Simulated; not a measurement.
# GaH3 (SMILES [H][Ga]([H])[H]): SVWN5/STO-3G

Aim: the energy change on altering one bond length of GaH3 at SVWN5/STO-3G, from 2 runs. 

Program for the calculation: unnamed code.

81 further runs of the same task are left out: 49 that didn't finish, 32 set aside as unsound or not needed.

## Step 1: The system as given

The species is GaH3 (4 atoms), meant as a singlet with charge 0. SMILES: `[H][Ga]([H])[H]`. The shape comes from GFN2-xTB, which is rough for such elements, and wasn't checked as a minimum.

Bond lengths: Ga1–H2 1.567 Å, Ga1–H3 1.567 Å, Ga1–H4 1.566 Å. Angles: H2–Ga1–H3 120.0°, H2–Ga1–H4 120.0°, H3–Ga1–H4 120.0°.

## Step 2: The energy at SVWN5/STO-3G

input.yaml reads:

```yaml
crystal:
  periodic: [false, false, false]
  atoms:
    - {symbol: Ga, position_ang: [-0.000160, 0.000060, 0.001280]}
    - {symbol: H, position_ang: [1.566090, -0.029140, 0.013370]}
    - {symbol: H, position_ang: [-0.757820, 1.371010, -0.018620]}
    - {symbol: H, position_ang: [-0.808110, -1.341930, 0.003970]}
basis:
  gaussian:
    orbitals: STO-3G
hamiltonian:
  xc: {name: SVWN5}
accuracy: high
```

The run is started by

```bash
$ dft run input.yaml --threads 1 --pin off --max-ram 2610MiB --events-out events.jsonl --progress --plain --runs-dir runs
```

Output:

```text
Warning: RAYON_NUM_THREADS=1 ignored (pool sized by the plan → 1); use --threads N
Functional definition: SVWN5
  name "SVWN5"
  exchange = slater_x
  correlation = vwn5_c
262 factors; integrals over basis functions are off by at most 5.8e-9 eV
mean field evaluation 1: about -51124.2747 eV, gradient 2.8e2 eV
mean field evaluation 2: about -51672.8152 eV, gradient 7.1e1 eV
mean field evaluation 4: about -51093.4123 eV, gradient 2.0e2 eV
mean field evaluation 8: about -51710.7162 eV, gradient 4.0e1 eV
mean field evaluation 16: about -51721.0991 eV, gradient 3.2e0 eV
mean field evaluation 32: about -51706.9015 eV, gradient 5.7e1 eV
mean field evaluation 64: about -51721.1364 eV, gradient 4.7e-1 eV
mean field evaluation 96: about -51721.1373 eV, gradient 2.2e-3 eV
mean field evaluation 128: about -51721.1370 eV, gradient 5.1e-3 eV
mean field evaluation 160: about -51721.1373 eV, gradient 2.5e-3 eV
mean field -51721.13737551 eV, -1900.7167407038 hartree, gradient 2.6e-8 eV, S^2 0.000000; 9 other end points of the search recorded, 0 dependent functions left out
reference -51721.13737720 eV, -1900.7167407659 hartree; 17, 17 occupied and 4, 4 virtual orbitals, 262 factors
Total energy: -51721.13737720 eV, -1900.7167407659 hartree
```

It took 4.2 s on 1 thread of Arm Neoverse V1, shared host.

## Step 3: The distorted shape, same level

run.yaml reads:

```yaml
basis:
  gaussian: {orbitals: STO-3G}
crystal:
  periodic: [false, false, false]
  atoms:
    - symbol: Ga
      position_ang: [0.189238, -0.342646, 0.006255]
    - symbol: H
      position_ang: [1.755488, -0.371846, 0.018345]
    - symbol: H
      position_ang: [-0.757820, 1.371010, -0.018620]
    - symbol: H
      position_ang: [-0.618712, -1.684636, 0.008945]
hamiltonian: {xc: {name: SVWN5}}
accuracy: high
magnetization: {spin_polarized: false, initial_magnetization: 0}
```

The run is started by

```bash
$ dft run run.yaml --threads 1 --pin off --max-ram 2610MiB --events-out events.jsonl --progress --plain --runs-dir runs
```

Output:

```text
Warning: RAYON_NUM_THREADS=1 ignored (pool sized by the plan → 1); use --threads N
[... 4 set-up lines as earlier in the session ...]
259 factors; integrals over basis functions are off by at most 2.5e-8 eV
mean field evaluation 1: about -51107.6484 eV, gradient 2.3e2 eV
mean field evaluation 2: about -51665.3715 eV, gradient 6.2e1 eV
mean field evaluation 4: about -51119.4654 eV, gradient 2.6e2 eV
mean field evaluation 8: about -51692.5940 eV, gradient 6.0e1 eV
mean field evaluation 16: about -51719.8208 eV, gradient 1.0e0 eV
mean field evaluation 32: about -51691.7334 eV, gradient 5.8e1 eV
mean field -51719.80171212 eV, -1900.6676559795 hartree, gradient 1.6e-8 eV, S^2 0.000000; 4 other end points of the search recorded, 0 dependent functions left out
reference -51719.80171383 eV, -1900.6676560425 hartree; 17, 17 occupied and 4, 4 virtual orbitals, 259 factors
Total energy: -51719.80171383 eV, -1900.6676560425 hartree
```

It took 0.9 s on 1 thread of Arm Neoverse V1, shared host.

## Step 4: Results

At SVWN5/STO-3G:

| quantity | value |
| --- | --- |
| first shape: total energy | -1900.71674 Eh |
| distorted shape: total energy | -1900.66766 Eh |
| energy change with the Ga1–H3 bond stretched from 1.567 to 1.958 Å | 1.336 eV |

In words: With the Ga1–H3 bond stretched from 1.567 to 1.958 Å the energy rises by 1.34 eV (129 kJ/mol). The first shape isn't relaxed at this level, so the change isn't measured from a minimum. The minimal basis adds a large error of its own.
